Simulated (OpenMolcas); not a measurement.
# Ir⁶⁺ among point charges: CASSCF and CASPT2 levels and susceptibility, part 2 of 2

Aim: the splitting of the states of Ir⁶⁺ in the field of 6 point charges, its lowest levels with spin-orbit coupling and its magnetic susceptibility.

OpenMolcas 26.06; ANO-RCC-VDZP, DKH2, active space 3 electrons in 5 orbitals (5d), orbitals: per spin and parity. Surroundings: 6 point charges of -1.7 e arranged as a trigonal prism (D3h), 1.84 Å from the ion, with a polar angle of 41.7° against the regular 49.1°. The steps go on from the part before.

### 5 State interaction with spin-orbit coupling

File a.inp:

```
&RASSI
NrOfJobIphs=2 10 40
1 2 3 4 5 6 7 8 9 10
1 2 3 4 5 6 7 8 9 10 11 12 13 14 15 16 17 18 19 20 21 22 23 24 25 26 27
28 29 30 31 32 33 34 35 36 37 38 39 40
IphNames
JOB001
JOB002
EJob
SpinOrbit
DIPRint=1.0
SOCoupling=1000.0
Subsets=2
Property=9
'ANGMOM' 1 'ANGMOM' 2 'ANGMOM' 3 'MLTPL  1' 1 'MLTPL  1' 2 'MLTPL  1' 3
'AMFI' 1 'AMFI' 2 'AMFI' 3
SOProperty=3
'ANGMOM' 1 'ANGMOM' 2 'ANGMOM' 3
```

Log:

```text
SPIN-FREE ENERGIES:
  (Shifted by EMIN (a.u.) =     -17820.1802822397)

 SF State       Relative EMIN(au)   Rel lowest level(eV)    D:o, cm**(-1)      L_eff

     1             0.0000000000        0.0000000000              0.0000         2.8
     2             0.0258440844        0.7032533634           5672.1209         2.7
     3             0.0258441198        0.7032543273           5672.1287         2.7
    11             0.0739632863        2.0126435522          16233.0650         3.2
    12             0.0739632890        2.0126436252          16233.0656         3.2
     4             0.0755830487        2.0567195316          16588.5617         3.0
     5             0.0755964282        2.0570836063          16591.4982         3.0
    13             0.0768667103        2.0916497437          16870.2929         4.5
    14             0.0768667103        2.0916497437          16870.2929         4.5
     6             0.0860570484        2.3417315833          18887.3390         3.0
     7             0.0860570521        2.3417316831          18887.3398         3.0
    15             0.0940782985        2.5600009166          20647.7999         5.0
    16             0.0940782985        2.5600009166          20647.7999         5.0
    17             0.0986573128        2.6846022444          21652.7774         3.0
    18             0.1019165926        2.7732917667          22368.1066         4.1
    19             0.1020076260        2.7757689105          22388.0861         4.1
    20             0.1073600237        2.9214150719          23562.8016         1.9
    21             0.1073600359        2.9214154034          23562.8043         1.9
    22             0.1112272843        3.0266485949          24411.5672         2.4
     8             0.1156347835        3.1465827565          25378.9015         1.6
     9             0.1156347943        3.1465830517          25378.9039         1.6
    23             0.1247262418        3.3939739402          27374.2459         3.8
    24             0.1247262497        3.3939741559          27374.2477         3.8
    25             0.1595985889        4.3428988476          35027.8415         4.4
    26             0.1595985920        4.3428989317          35027.8421         4.4
    27             0.1621632085        4.4126857016          35590.7104         4.7
    28             0.1622142812        4.4140754608          35601.9196         4.7
    29             0.1695914359        4.6148180660          37221.0179         4.5
    30             0.1695914359        4.6148180660          37221.0179         4.5
    31             0.1710988287        4.6558363134          37551.8524         4.2
    32             0.1710988384        4.6558365769          37551.8545         4.2
    33             0.1780629306        4.8453391801          39080.2960         3.2
    34             0.1780629329        4.8453392426          39080.2966         3.2
    35             0.1795011360        4.8844747433          39395.9457         3.1
    36             0.1881016273        5.1185060337          41283.5353         2.1
    37             0.1881016292        5.1185060845          41283.5357         2.1
    38             0.1934117596        5.2630020962          42448.9746         3.8
    39             0.2158414817        5.8733459262          47371.7296         3.3
    40             0.2159992367        5.8776386590          47406.3529         3.3
    10             0.2166959953        5.8965984259          47559.2737         1.3
Eigenvalues of complex Hamiltonian:
   -----------------------------------
  (Shifted by EMIN (a.u.) =     -17820.1802822397)

 SO State       Relative EMIN(au)   Rel lowest level(eV)    D:o, cm**(-1)     J-value

     1            -0.0519515344        0.0000000000              0.0000         1.7
     2            -0.0519515344        0.0000000000              0.0000         1.7
     3            -0.0245524482        0.7455671182           6013.4043         2.0
     4            -0.0245524482        0.7455671182           6013.4043         2.0
     5            -0.0051869655        1.2725287485          10263.6365         2.4
     6            -0.0051869655        1.2725287485          10263.6365         2.4
     7             0.0058391142        1.5725636630          12683.5813         1.8
     8             0.0058391142        1.5725636630          12683.5813         1.8
     9             0.0100184681        1.6862896743          13600.8435         2.4
    10             0.0100184681        1.6862896743          13600.8435         2.4
    11             0.0234615406        2.0520943127          16551.2568         3.5
    12             0.0234615406        2.0520943127          16551.2568         3.5
    13             0.0252082821        2.0996255709          16934.6223         3.1
    14             0.0252082821        2.0996255709          16934.6223         3.1
    15             0.0361601566        2.3976412571          19338.2809         1.8
    16             0.0361601566        2.3976412571          19338.2809         1.8
    17             0.0386609449        2.4656911753          19887.1405         2.2
    18             0.0386609449        2.4656911753          19887.1405         2.2
    19             0.0446508509        2.6286848203          21201.7729         1.6
    20             0.0446508509        2.6286848203          21201.7729         1.6
    21             0.0590046157        3.0192706582          24352.0602         3.2
    22             0.0590046157        3.0192706582          24352.0602         3.2
    23             0.0604888122        3.0596577028          24677.8036         2.2
    24             0.0604888122        3.0596577028          24677.8036         2.2
    25             0.0642838318        3.1629254469          25510.7142         2.6
    26             0.0642838318        3.1629254469          25510.7142         2.6
    27             0.0713605257        3.3554920982          27063.8689         3.3
    28             0.0713605257        3.3554920982          27063.8689         3.3
    29             0.0736346885        3.4173752210          27562.9900         2.4
    30             0.0736346885        3.4173752210          27562.9900         2.4
    31             0.0775477900        3.5238561355          28421.8165         1.8
    32             0.0775477900        3.5238561355          28421.8165         1.8
    33             0.0810723128        3.6197632864          29195.3598         3.3
    34             0.0810723128        3.6197632864          29195.3598         3.3
    35             0.0818677166        3.6414073268          29369.9308         1.9
    36             0.0818677166        3.6414073268          29369.9308         1.9
    37             0.0948155237        3.9937351069          32211.6460         2.6
    38             0.0948155237        3.9937351069          32211.6460         2.6
    39             0.0950781993        4.0008828757          32269.2966         3.2
    40             0.0950781993        4.0008828757          32269.2966         3.2
    41             0.0969565274        4.0519947874          32681.5420         2.6
Weights of the five most important spin-orbit-free states for each spin-orbit state.

 SO State  Total energy (au)           Spin-free states, spin, and weights
 -------------------------------------------------------------------------------------------------------
    1        -0.051952       1 1.5  0.4583    2 1.5  0.1596    3 1.5  0.1596   17 0.5  0.0727   20 0.5  0.0425
    2        -0.051952       1 1.5  0.4583    2 1.5  0.1596    3 1.5  0.1596   17 0.5  0.0727   20 0.5  0.0425
    3        -0.024552       1 1.5  0.5982    2 1.5  0.1474    3 1.5  0.1474   21 0.5  0.0190   20 0.5  0.0190
    4        -0.024552       1 1.5  0.5982    2 1.5  0.1474    3 1.5  0.1474   21 0.5  0.0190   20 0.5  0.0190
    5        -0.005187       2 1.5  0.3453    3 1.5  0.3453    1 1.5  0.0850   22 0.5  0.0469   20 0.5  0.0450
    6        -0.005187       2 1.5  0.3453    3 1.5  0.3453    1 1.5  0.0850   22 0.5  0.0469   20 0.5  0.0450
    7         0.005839       5 1.5  0.2397    4 1.5  0.2396    1 1.5  0.1449    6 1.5  0.0736    7 1.5  0.0736
    8         0.005839       5 1.5  0.2397    4 1.5  0.2396    1 1.5  0.1449    6 1.5  0.0736    7 1.5  0.0736
    9         0.010018       3 1.5  0.2748    2 1.5  0.2748   11 0.5  0.1694   12 0.5  0.1694    7 1.5  0.0281
   10         0.010018       3 1.5  0.2748    2 1.5  0.2748   11 0.5  0.1694   12 0.5  0.1694    7 1.5  0.0281
   11         0.023462       1 1.5  0.2738    2 1.5  0.2358    3 1.5  0.2358   17 0.5  0.0679    6 1.5  0.0436
   12         0.023462       1 1.5  0.2738    2 1.5  0.2358    3 1.5  0.2358   17 0.5  0.0679    6 1.5  0.0436
```

These steps: 11 s of run time, 1 thread of Arm Neoverse V1, shared host.

Spin-free states, with their symmetry labels:

```
state  degeneracy  E (cm-1)  free-ion L (%)
  4A2           1         0          F (89)
   4E           2      5672          F (78)
   2E           2     16233          G (37)
  4A2           1     16589         F (100)
  4A1           1     16591         F (100)
   2E           2     16870          H (50)
   4E           2     18887         F (100)
   2E           2     20648         H (100)
  2A1           1     21653          D (54)
  2A2           1     22368          G (67)
  2A1           1     22388          G (67)
   2E           2     23563          D (50)
  2A2           1     24412          P (64)
   4E           2     25379          P (78)
   2E           2     27374          G (73)
   2E           2     35028          H (53)
  2A1           1     35591          H (74)
  2A2           1     35602          H (74)
   2E           2     37221          G (50)
   2E           2     37552          H (56)
   2E           2     39080          D (55)
  2A1           1     39396          D (50)
   2E           2     41284          D (45)
  2A2           1     42449          H (53)
```

With spin-orbit coupling:

| E (cm-1) | Degeneracy | Label | 2S+1 | g |
| --- | --- | --- | --- | --- |
| 0.0 | 2 | E1/2 | 4 | 0.14 0.14 1.39 |
| 6013 | 2 | E3/2 | 4 | 0.00 0.00 5.07 |
| 10264 | 2 | E1/2 | 4 | 0.34 0.34 2.02 |
| 12684 | 2 | E3/2 | 4 | 0.00 0.00 1.85 |
| 13601 | 2 | E1/2 | 4 | 0.00 0.00 7.00 |
| 16551 | 2 | E1/2 | 4 | 2.07 3.23 3.23 |
| 16935 | 2 | E3/2 | 4 | 0.00 0.00 3.33 |
| 19338 | 2 | E3/2 | 2 | 0.00 0.00 9.45 |
| 19887 | 2 | E1/2 | 2 | 0.01 0.01 7.30 |
| 21202 | 2 | E1/2 | 4 | 0.01 0.01 4.59 |
| 24352 | 2 | E1/2 | 4 | 0.55 0.55 0.85 |
| 24678 | 2 | E1/2 | 4 | 1.29 1.29 1.31 |
| 25511 | 2 | E1/2 | 2 | 0.00 0.00 6.44 |
| 27064 | 2 | E3/2 | 4 | 0.00 0.00 2.10 |
| 27563 | 2 | E1/2 | 4 | 0.01 0.01 7.79 |
| 28422 | 2 | E3/2 | 2 | 0.00 0.00 2.79 |
| 29195 | 2 | E1/2 | 4 | 0.01 0.01 5.20 |
| 29370 | 2 | E1/2 | 4 | 1.21 2.35 2.35 |
| 32212 | 2 | E1/2 | 4 | 0.00 0.00 8.15 |
| 32269 | 2 | E3/2 | 2 | 0.00 0.00 3.39 |
| 32682 | 2 | E1/2 | 2 | 1.39 2.75 2.75 |
| 32763 | 2 | E3/2 | 2 | 0.00 0.00 9.68 |
| 34946 | 2 | E1/2 | 2 | 0.00 0.00 11.99 |
| 35818 | 2 | E1/2 | 2 | 1.27 3.39 3.39 |

The table of states holds 24 of 33 computed; the rest, higher up, is left out. Labels of spin-orbit levels are those of the rotation subgroup (D3 for D3h). Principal g values are given for doublets only; a zero marks a field direction without first-order Zeeman splitting.

Powder χT (cm³ K/mol): 0.06 at 2 K, 0.06 at 5 K, 0.06 at 10 K, 0.06 at 20 K, 0.07 at 50 K, 0.07 at 100 K, 0.07 at 150 K, 0.08 at 200 K, 0.08 at 250 K, 0.09 at 300 K.

### 6 CASPT2: IPEA 0.25, imaginary shift 0.1 (closed shells correlated: 4f 5s 5p)

File a.inp:

```
>>> COPY JOB001 $Project.JobIph
&CASPT2
Multistate=10 1 2 3 4 5 6 7 8 9 10
NoMult
Frozen=23
IPEA=0.25
Imaginary=0.1
MaxIter=60
WThr=0.0 0.3 0.05
PrWF=0.5
NoMix
>>> COPY JOB002 $Project.JobIph
&CASPT2
Multistate=40 1 2 3 4 5 6 7 8 9 10 11 12 13 14 15 16 17 18 19 20 21 22
23 24 25 26 27 28 29 30 31 32 33 34 35 36 37 38 39 40
NoMult
Frozen=23
IPEA=0.25
Imaginary=0.1
MaxIter=60
WThr=0.0 0.3 0.05
PrWF=0.5
NoMix
```

Command:

```console
$ OMP_NUM_THREADS=1 MOLCAS_MEM=1689 MOLCAS_PROJECT=a pymolcas a.inp > a.log
```

Log:

```text
Orbital specifications:
      -----------------------

      Symmetry species                           1
                                                 a
      Frozen orbitals                           23
      Inactive orbitals                         11
      Active orbitals                            5
      Secondary orbitals                        20
      Deleted orbitals                           0
      Number of basis functions                 59
Type of calculation                        SS-CASPT2
      Fock operator                              state-specific
      IPEA shift                                 0.25
      Real shift                                 0.00
      Imaginary shift                            0.10
      The input orbitals will be transformed to quasi-canonical
Reference energy:      -17820.1802822397
      E2 (Non-variational):      -0.1927133126
      Shift correction:          -0.0000594883
      E2 (Variational):          -0.1927728010
      Total energy:          -17820.3730550407
      Residual norm:              0.0000003499
      Reference weight:           0.96882
      Contributions to the CASPT2 correlation energy
      Active & Virtual Only:         -0.0097474220
      One Inactive Excited:          -0.0718396619
      Two Inactive Excited:          -0.1111262287
Reference energy:      -17820.1544381553
      E2 (Non-variational):      -0.1930266290
      Shift correction:          -0.0000593539
      E2 (Variational):          -0.1930859829
      Total energy:          -17820.3475241382
      Residual norm:              0.0000003664
      Reference weight:           0.96870
      Contributions to the CASPT2 correlation energy
      Active & Virtual Only:         -0.0101589100
      One Inactive Excited:          -0.0715517083
      Two Inactive Excited:          -0.1113160106
::    CASPT2 Root  1     Total energy: -17820.37305504
::    CASPT2 Root  2     Total energy: -17820.34752414
::    CASPT2 Root  3     Total energy: -17820.34752376
::    CASPT2 Root  4     Total energy: -17820.29807295
::    CASPT2 Root  5     Total energy: -17820.29806781
::    CASPT2 Root  6     Total energy: -17820.28437302
::    CASPT2 Root  7     Total energy: -17820.28496291
::    CASPT2 Root  8     Total energy: -17820.26345110
::    CASPT2 Root  9     Total energy: -17820.26345121
::    CASPT2 Root 10     Total energy: -17820.16111934
Orbital specifications:
      -----------------------

      Symmetry species                           1
                                                 a
      Frozen orbitals                           23
      Inactive orbitals                         11
      Active orbitals                            5
      Secondary orbitals                        20
      Deleted orbitals                           0
      Number of basis functions                 59
Type of calculation                        SS-CASPT2
      Fock operator                              state-specific
      IPEA shift                                 0.25
      Real shift                                 0.00
      Imaginary shift                            0.10
      The input orbitals will be transformed to quasi-canonical
Reference energy:      -17820.1063189534
      E2 (Non-variational):      -0.2002332494
      Shift correction:          -0.0000639532
      E2 (Variational):          -0.2002972026
      Total energy:          -17820.3066161560
      Residual norm:              0.0000002594
      Reference weight:           0.96718
      Contributions to the CASPT2 correlation energy
      Active & Virtual Only:         -0.0139705235
      One Inactive Excited:          -0.0716319378
      Two Inactive Excited:          -0.1146307881
Reference energy:      -17820.1063189507
      E2 (Non-variational):      -0.2001366674
      Shift correction:          -0.0000637790
      E2 (Variational):          -0.2002004464
      Total energy:          -17820.3065193971
      Residual norm:              0.0000002574
      Reference weight:           0.96723
      Contributions to the CASPT2 correlation energy
      Active & Virtual Only:         -0.0138778686
      One Inactive Excited:          -0.0716279430
      Two Inactive Excited:          -0.1146308557
::    CASPT2 Root  1     Total energy: -17820.30661616
::    CASPT2 Root  2     Total energy: -17820.30651940
::    CASPT2 Root  3     Total energy: -17820.30066632
::    CASPT2 Root  4     Total energy: -17820.30082594
::    CASPT2 Root  5     Total energy: -17820.28161709
::    CASPT2 Root  6     Total energy: -17820.28163058
::    CASPT2 Root  7     Total energy: -17820.28423368
::    CASPT2 Root  8     Total energy: -17820.27691248
::    CASPT2 Root  9     Total energy: -17820.27683723
::    CASPT2 Root 10     Total energy: -17820.27544809
::    CASPT2 Root 11     Total energy: -17820.27544794
::    CASPT2 Root 12     Total energy: -17820.27224700
::    CASPT2 Root 13     Total energy: -17820.25439522
::    CASPT2 Root 14     Total energy: -17820.25439464
::    CASPT2 Root 15     Total energy: -17820.21811840
::    CASPT2 Root 16     Total energy: -17820.21813347
::    CASPT2 Root 17     Total energy: -17820.21489934
::    CASPT2 Root 18     Total energy: -17820.21484720
::    CASPT2 Root 19     Total energy: -17820.20597496
::    CASPT2 Root 20     Total energy: -17820.20598713
::    CASPT2 Root 21     Total energy: -17820.20791334
::    CASPT2 Root 22     Total energy: -17820.20791346
::    CASPT2 Root 23     Total energy: -17820.20189074
::    CASPT2 Root 24     Total energy: -17820.20183092
::    CASPT2 Root 25     Total energy: -17820.20040422
::    CASPT2 Root 26     Total energy: -17820.19619714
::    CASPT2 Root 27     Total energy: -17820.19619700
::    CASPT2 Root 28     Total energy: -17820.18536753
::    CASPT2 Root 29     Total energy: -17820.16886738
::    CASPT2 Root 30     Total energy: -17820.16870897
```

Time for this run: 11 s (1 thread of Arm Neoverse V1, shared host).

SS-CASPT2: lowest energy less the reference's lowest, -0.1928 hartree; reference weights 0.963 to 0.970.

Spin-free states, with their symmetry labels:

```
state  degeneracy  E (cm-1)  free-ion L (%)
  4A2           1         0          F (89)
   4E           2      5603          F (78)
   2E           2     14592          G (37)
   2E           2     15870          H (50)
  4A2           1     16457         F (100)
  4A1           1     16458         F (100)
   4E           2     19399         F (100)
  2A1           1     19494          D (54)
   2E           2     20067         H (100)
  2A2           1     21101          G (67)
  2A1           1     21117          G (67)
   2E           2     21422          D (50)
  2A2           1     22125          P (64)
   4E           2     24055          P (78)
   2E           2     26043          G (73)
   2E           2     34003          H (53)
  2A1           1     34711          H (74)
  2A2           1     34723          H (74)
   2E           2     36244          H (56)
   2E           2     36669          G (50)
   2E           2     37573          D (55)
  2A1           1     37892          D (50)
   2E           2     38816          D (45)
  2A2           1     41193          H (53)
```

With spin-orbit coupling:

```
E (cm-1)  Degeneracy  Label  2S+1                g
       0           2   E1/2     4   0.03 0.03 1.35
    6320           2   E3/2     4   0.00 0.00 5.05
   10330           2   E1/2     4   0.28 0.28 2.09
   12810           2   E3/2     4   0.00 0.00 1.81
   13370           2   E1/2     4   0.01 0.01 6.89
   16620           2   E1/2     4   2.04 3.36 3.36
   17070           2   E3/2     4   0.00 0.00 3.45
   19020           2   E3/2     2   0.00 0.00 9.45
   19430           2   E1/2     2   0.00 0.00 7.24
   21410           2   E1/2     4   0.01 0.01 4.58
   23670           2   E1/2     4   1.78 2.72 2.72
   24960           2   E1/2     4   0.68 0.68 1.32
   25110           2   E1/2     4   0.00 0.00 6.56
   26860           2   E3/2     2   0.00 0.00 2.19
   27570           2   E1/2     4   0.01 0.01 7.77
   27630           2   E3/2     4   0.00 0.00 2.74
   28250           2   E1/2     4   1.20 2.36 2.36
   29240           2   E1/2     4   0.01 0.01 5.14
   31550           2   E1/2     2   1.39 2.67 2.67
   31610           2   E3/2     2   0.00 0.00 3.33
   32370           2   E1/2     4   0.00 0.00 8.07
   32720           2   E3/2     2   0.00 0.00 9.56
   34630           2   E1/2     2   1.33 3.36 3.36
   34800           2   E1/2     2  0.00 0.00 11.99
```

Powder χT (cm³ K/mol): 0.06 at 2 K, 0.06 at 5 K, 0.06 at 10 K, 0.06 at 20 K, 0.06 at 50 K, 0.07 at 100 K, 0.07 at 150 K, 0.07 at 200 K, 0.08 at 250 K, 0.08 at 300 K.

### 7 The methods side by side

A. CASSCF
B. SS-CASPT2, IPEA 0.25, imaginary shift 0.1 (closed shells correlated: 4f 5s 5p)

```
method  ground state  first state of that spin (cm-1)  first gap with spin-orbit (cm-1)  χT at 300 K
     A           4A2                          4E 5672                            6013.4         0.09
     B           4A2                          4E 5603                            6322.6         0.08
```

### 8 Outcome

What follows sums up all 2 parts.

| quantity | value |
| --- | --- |
| method | SS-CASPT2, IPEA 0.25, imaginary shift 0.1 (closed shells correlated: 4f 5s 5p) |
| spin-free ground state | 4A2, 1-fold in its orbital part |
| first state of the same spin within the active space | 4E at 5600 cm⁻¹ |
| lowest level | 2-fold E1/2, g = 0.03, 0.03, 1.35 |
| next level | 6322.6 cm⁻¹ |
| χT at 300 K | 0.08 cm³ K/mol |
| effective moment at 300 K | 0.81 μB |

Cost by method:

```
                                                 method  time of its own steps  time with the reference
                                              A. CASSCF                   11 s                     11 s
B. SS-CASPT2, IPEA 0.25, imaginary shift 0.1, +4f 5s 5p                   11 s                     22 s
```

Times are of one thread on a shared host.

The spin-free ground state (4A2) comes to 89 % from free-ion F terms and keeps the highest spin of the shell. χT at 300 K is 0.08, against 1.88 cm³ K/mol for the spin alone, so spin-orbit coupling lowers it. CASPT2 does not keep the components of a term degenerate, and the means are used. The field of point charges can differ much from that of real complexes. This is an electrostatic model: the charges have no orbitals.
